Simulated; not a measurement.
# doublet GeH2SO+ at 6 levels

Aim: a comparison of 6 runs (UHF/STO-3G, UB3LYP/6-31G*, U-wB97X/def2-SVPD, UPBE0/def2-SVPD, USVWN5/def2-SVPD, UCCSD/def2-SVPD) of doublet GeH2SO+. 

The calculation is run with an electronic-structure code.

50 further runs of the same task are left out: 50 set aside as unsound or not needed. Runs told in other sessions of the task aren't counted.

### Step 1. Starting point

GeH2SO+: 5 atoms, total charge +1, spin state doublet. As SMILES of the parent species, `[OH][Ge][SH]`. Geometry: relaxed at PBE0-D4/def2-TZVP. This is one conformer, not always the lowest. That shape belongs to the parent species and isn't relaxed for this state.

Bond lengths: O1–Ge2 1.782 Å, Ge2–S3 2.260 Å, O1–H4 0.961 Å, S3–H5 1.343 Å. Angles: O1–Ge2–S3 97.9°, Ge2–O1–H4 117.4°, Ge2–S3–H5 93.6°.

### Step 2. The energy at UHF/STO-3G (run 1)

File input.yaml:

```yaml
crystal:
  periodic: [false, false, false]
  atoms:
    - symbol: O
      position_ang: [-1.346000, -1.001300, 0.399800]
    - symbol: Ge
      position_ang: [-0.897400, 0.628900, -0.164200]
    - symbol: S
      position_ang: [1.343300, 0.336500, -0.206300]
    - symbol: H
      position_ang: [-0.632500, -1.625200, 0.561400]
    - symbol: H
      position_ang: [1.582700, 1.587400, -0.632100]
basis:
  gaussian:
    orbitals: STO-3G
total_charge: 1
accuracy: high
magnetization:
  spin_polarized: true
  initial_magnetization: 1
output: {orbitals: {seedname: orbitals}}
hamiltonian:
  xc: hf
```

Run with:

```sh
$ dft run input.yaml --threads 1 --pin off --max-ram 2610MiB --events-out events.jsonl --progress --plain --runs-dir runs
```

Output:

```text
Warning: RAYON_NUM_THREADS=1 ignored (pool sized by the plan → 1); use --threads N
Functional definition: HF
  name "HF"
  exchange = exact_x
  correlation = 0
545 factors; integrals over basis functions are off by at most 6.1e-9 eV
mean field evaluation 1: about -68560.0692 eV, gradient 2.4e1 eV
mean field evaluation 2: about -68560.1324 eV, gradient 2.4e1 eV
mean field evaluation 4: about -68565.1146 eV, gradient 2.2e0 eV
mean field evaluation 8: about -68565.2016 eV, gradient 4.1e-3 eV
mean field evaluation 16: about -68564.7425 eV, gradient 3.8e0 eV
mean field evaluation 32: about -68565.1309 eV, gradient 1.5e-1 eV
mean field evaluation 64: about -68565.1405 eV, gradient 3.3e-2 eV
mean field evaluation 96: about -68560.0153 eV, gradient 1.4e1 eV
mean field evaluation 128: about -68564.1062 eV, gradient 3.1e0 eV
mean field evaluation 160: about -68565.0329 eV, gradient 2.2e0 eV
mean field -68565.19856634 eV, -2519.7245721520 hartree, gradient 2.1e-8 eV, S^2 0.793814; 3 other end points of the search recorded, 0 dependent functions left out
reference -68565.19856634 eV, -2519.7245721520 hartree; 29, 28 occupied and 5, 6 virtual orbitals, 545 factors
Total energy: -68565.19856634 eV, -2519.7245721520 hartree
```

Run time: 1.6 s. Hardware: 1 thread of Arm Neoverse V2, shared host; peak memory 0.097 GiB.

### Step 3. A single-point energy at UB3LYP/6-31G(d) (Cartesian functions) (run 2)

File molecule.yaml:

```yaml
crystal:
  periodic: [false, false, false]
  atoms:
    - {symbol: O, position_ang: [-1.346000, -1.001300, 0.399800]}
    - {symbol: Ge, position_ang: [-0.897400, 0.628900, -0.164200]}
    - {symbol: S, position_ang: [1.343300, 0.336500, -0.206300]}
    - {symbol: H, position_ang: [-0.632500, -1.625200, 0.561400]}
    - {symbol: H, position_ang: [1.582700, 1.587400, -0.632100]}
basis:
  gaussian:
    orbitals: "6-31G*"
accuracy: high
hamiltonian:
  xc: {name: B3LYP}
output:
  orbitals: {seedname: orbitals}
magnetization:
  spin_polarized: true
  initial_magnetization: 1
total_charge: 1
```

Run with:

```sh
$ dft run molecule.yaml --threads 1 --pin off --max-ram 2610MiB --events-out events.jsonl --progress --plain --runs-dir runs
```

Output:

```text
Warning: RAYON_NUM_THREADS=1 ignored (pool sized by the plan → 1); use --threads N
Functional definition: B3LYP
  name "B3LYP"
  parameter a0 = 0.2
  parameter ax = 0.72
  parameter ac = 0.81
  exchange = (1 - a0 - ax)*slater_x + ax*b88_x + a0*exact_x
  correlation = (1 - ac)*vwn_rpa_c + ac*lyp_c
1389 factors; integrals over basis functions are off by at most 4.1e-9 eV
mean field evaluation 1: about -69403.5523 eV, gradient 6.2e1 eV
mean field evaluation 2: about -69254.2052 eV, gradient 1.4e2 eV
mean field evaluation 4: about -69414.6448 eV, gradient 2.2e1 eV
mean field evaluation 8: about -69418.2591 eV, gradient 4.8e-1 eV
mean field evaluation 16: about -69418.3423 eV, gradient 3.6e-3 eV
mean field evaluation 32: about -69418.3423 eV, gradient 9.9e-6 eV
mean field -69418.34225357 eV, -2551.0770243762 hartree, gradient 9.8e-8 eV, S^2 0.757648; 3 other end points of the search recorded, 0 dependent functions left out
reference -69418.34228637 eV, -2551.0770255816 hartree; 29, 28 occupied and 44, 45 virtual orbitals, 1389 factors
Total energy: -69418.34228637 eV, -2551.0770255816 hartree
```

Wall time 25 s (1 thread of Arm Neoverse V2, shared host); peak memory 0.32 GiB.

Runs 3 to 5 aren't shown in full; the table further down has their settings and results.

### Step 4. The energy at UCCSD/def2-SVPD (run 6)

File input.yaml:

```yaml
basis:
  gaussian:
    orbitals: def2-SVPD
crystal:
  periodic: [false, false, false]
  atoms:
    - {symbol: O, position_ang: [-1.346000, -1.001300, 0.399800]}
    - {symbol: Ge, position_ang: [-0.897400, 0.628900, -0.164200]}
    - {symbol: S, position_ang: [1.343300, 0.336500, -0.206300]}
    - {symbol: H, position_ang: [-0.632500, -1.625200, 0.561400]}
    - {symbol: H, position_ang: [1.582700, 1.587400, -0.632100]}
total_charge: 1
magnetization:
  spin_polarized: true
  initial_magnetization: 1
correlation:
  method: ccsd
  frozen_orbitals: {Ge: 9, H: 0, O: 1, S: 5}
accuracy: high
scf:
  omitted_lower_state_checks: [cluster_reference, increment]
```

Run with:

```sh
$ dft run input.yaml --threads 1 --pin off --max-ram 2610MiB --events-out events.jsonl --progress --plain --runs-dir runs
```

Output:

```text
Warning: RAYON_NUM_THREADS=1 ignored (pool sized by the plan → 1); use --threads N
Functional definition: HF
  name "HF"
  exchange = exact_x
  correlation = 0
these checks for a lower state are left out or cut short: cluster_reference, increment
1965 factors; integrals over basis functions are off by at most 4.4e-9 eV
mean field evaluation 1: about -69332.8557 eV, gradient 4.2e1 eV
mean field evaluation 2: about -69332.9037 eV, gradient 4.2e1 eV
mean field evaluation 4: about -69340.3317 eV, gradient 3.5e0 eV
mean field evaluation 8: about -69340.4903 eV, gradient 2.1e-1 eV
mean field evaluation 16: about -69340.4918 eV, gradient 2.4e-7 eV
mean field evaluation 32: about -69340.4885 eV, gradient 1.6e-1 eV
mean field evaluation 64: about -69340.1778 eV, gradient 1.4e0 eV
mean field evaluation 96: about -69340.2069 eV, gradient 2.2e-1 eV
mean field evaluation 128: about -69340.3989 eV, gradient 1.3e0 eV
mean field -69340.49183683 eV, -2548.2160743301 hartree, gradient 2.3e-8 eV, S^2 0.802831; 7 other end points of the search recorded, 0 dependent functions left out
15 core orbitals not correlated: weight in the atoms' cores, before any rotation towards them, 1.000 or more for the frozen orbitals, at most 0.000 for the correlated occupied ones
reference -69340.49183683 eV, -2548.2160743301 hartree; 14, 13 occupied and 75, 76 virtual orbitals, 1965 factors
second order -14.43866052 eV of doubles, -0.00000000 eV of singles
cycle   1  -14.32452368 eV  change    1.1e-1 eV  update   1.2e-1
cycle   2  -14.79325415 eV  change   -4.7e-1 eV  update   4.3e-2
cycle   3  -14.94825636 eV  change   -1.6e-1 eV  update   2.8e-2
cycle   4  -14.94387194 eV  change    4.4e-3 eV  update   9.4e-3
cycle   5  -14.93930017 eV  change    4.6e-3 eV  update   4.3e-3
cycle   6  -14.94073099 eV  change   -1.4e-3 eV  update   1.6e-3
cycle   7  -14.94008082 eV  change    6.5e-4 eV  update   6.8e-4
cycle   8  -14.94010524 eV  change   -2.4e-5 eV  update   4.0e-4
cycle   9  -14.94022787 eV  change   -1.2e-4 eV  update   2.1e-4
cycle  10  -14.94012345 eV  change    1.0e-4 eV  update   1.3e-4
cycle  11  -14.94011995 eV  change    3.5e-6 eV  update   7.2e-5
cycle  12  -14.94014587 eV  change   -2.6e-5 eV  update   4.2e-5
cycle  13  -14.94014476 eV  change    1.1e-6 eV  update   2.2e-5
cycle  14  -14.94015379 eV  change   -9.0e-6 eV  update   1.1e-5
cycle  15  -14.94015465 eV  change   -8.6e-7 eV  update   5.6e-6
cycle  16  -14.94015260 eV  change    2.1e-6 eV  update   3.1e-6
cycle  17  -14.94015365 eV  change   -1.1e-6 eV  update   2.0e-6
cycle  18  -14.94015300 eV  change    6.5e-7 eV  update   1.6e-6
cycle  19  -14.94015315 eV  change   -1.5e-7 eV  update   1.4e-6
cycle  20  -14.94015306 eV  change    9.0e-8 eV  update   1.2e-6
cycle  21  -14.94015315 eV  change   -9.2e-8 eV  update   8.6e-7
cycle  22  -14.94015324 eV  change   -9.3e-8 eV  update   5.3e-7
cycle  23  -14.94015321 eV  change    3.8e-8 eV  update   2.7e-7
cycle  24  -14.94015319 eV  change    1.7e-8 eV  update   1.3e-7
cycle  25  -14.94015319 eV  change    1.4e-9 eV  update   7.0e-8
cycle  26  -14.94015319 eV  change    2.5e-9 eV  update   4.2e-8
cycle  27  -14.94015357 eV  change   -3.9e-7 eV  update   1.0e-7
cycle  28  -14.94015355 eV  change    1.8e-8 eV  update   3.1e-8
cycle  29  -14.94015358 eV  change   -2.3e-8 eV  update   1.2e-8
cycle  30  -14.94015358 eV  change   -1.1e-9 eV  update   6.9e-9
cycle  31  -14.94015358 eV  change   -1.1e-9 eV  update   2.8e-9
Total energy: -69355.43199041 eV, -2548.7651148473 hartree
Checks for a lower state left out: cluster_reference, increment
```

It took 2.3 min on 1 thread of Arm Neoverse V2, shared host; peak memory 1.4 GiB.

### Step 5. The series

```tsv
run	level	Cartesian functions	frozen core orbitals	energy (Eh)	HOMO energy (eV)	LUMO energy (eV)	⟨S²⟩	wall time
1	UHF/STO-3G	no	–	-2519.724572	-14.55	-5.12	0.794	1.6 s
2	UB3LYP/6-31G* (Cartesian functions)	yes	–	-2551.077026	-13.79	-12.09	0.758	25 s
3	U-wB97X/def2-SVPD	no	–	-2550.903040	-16.49	-10.07	0.764	2.2 min
4	UPBE0/def2-SVPD	no	–	-2550.408588	-14.10	-11.81	0.761	29 s
5	USVWN5/def2-SVPD	no	–	-2545.834480	-13.00	–	0.752	13 s
6	UCCSD/def2-SVPD	no	15	-2548.765115	–	–	0.803	2.3 min
```

### Step 6. Summary of results

| quantity | value |
| --- | --- |
| run 6: total energy | -2548.76511 Eh |
| run 6: correlation energy (15 core orbitals frozen) | -549.0 mEh |
| run 6: ⟨S²⟩ of the reference determinant | 0.803 |
| run 6: T1 diagnostic | 0.021 |

Totals of different functionals can't be ranked against each other. In run 1 the basis is minimal, so the values are rough. All runs together took 5.7 min, the longest 2.3 min.
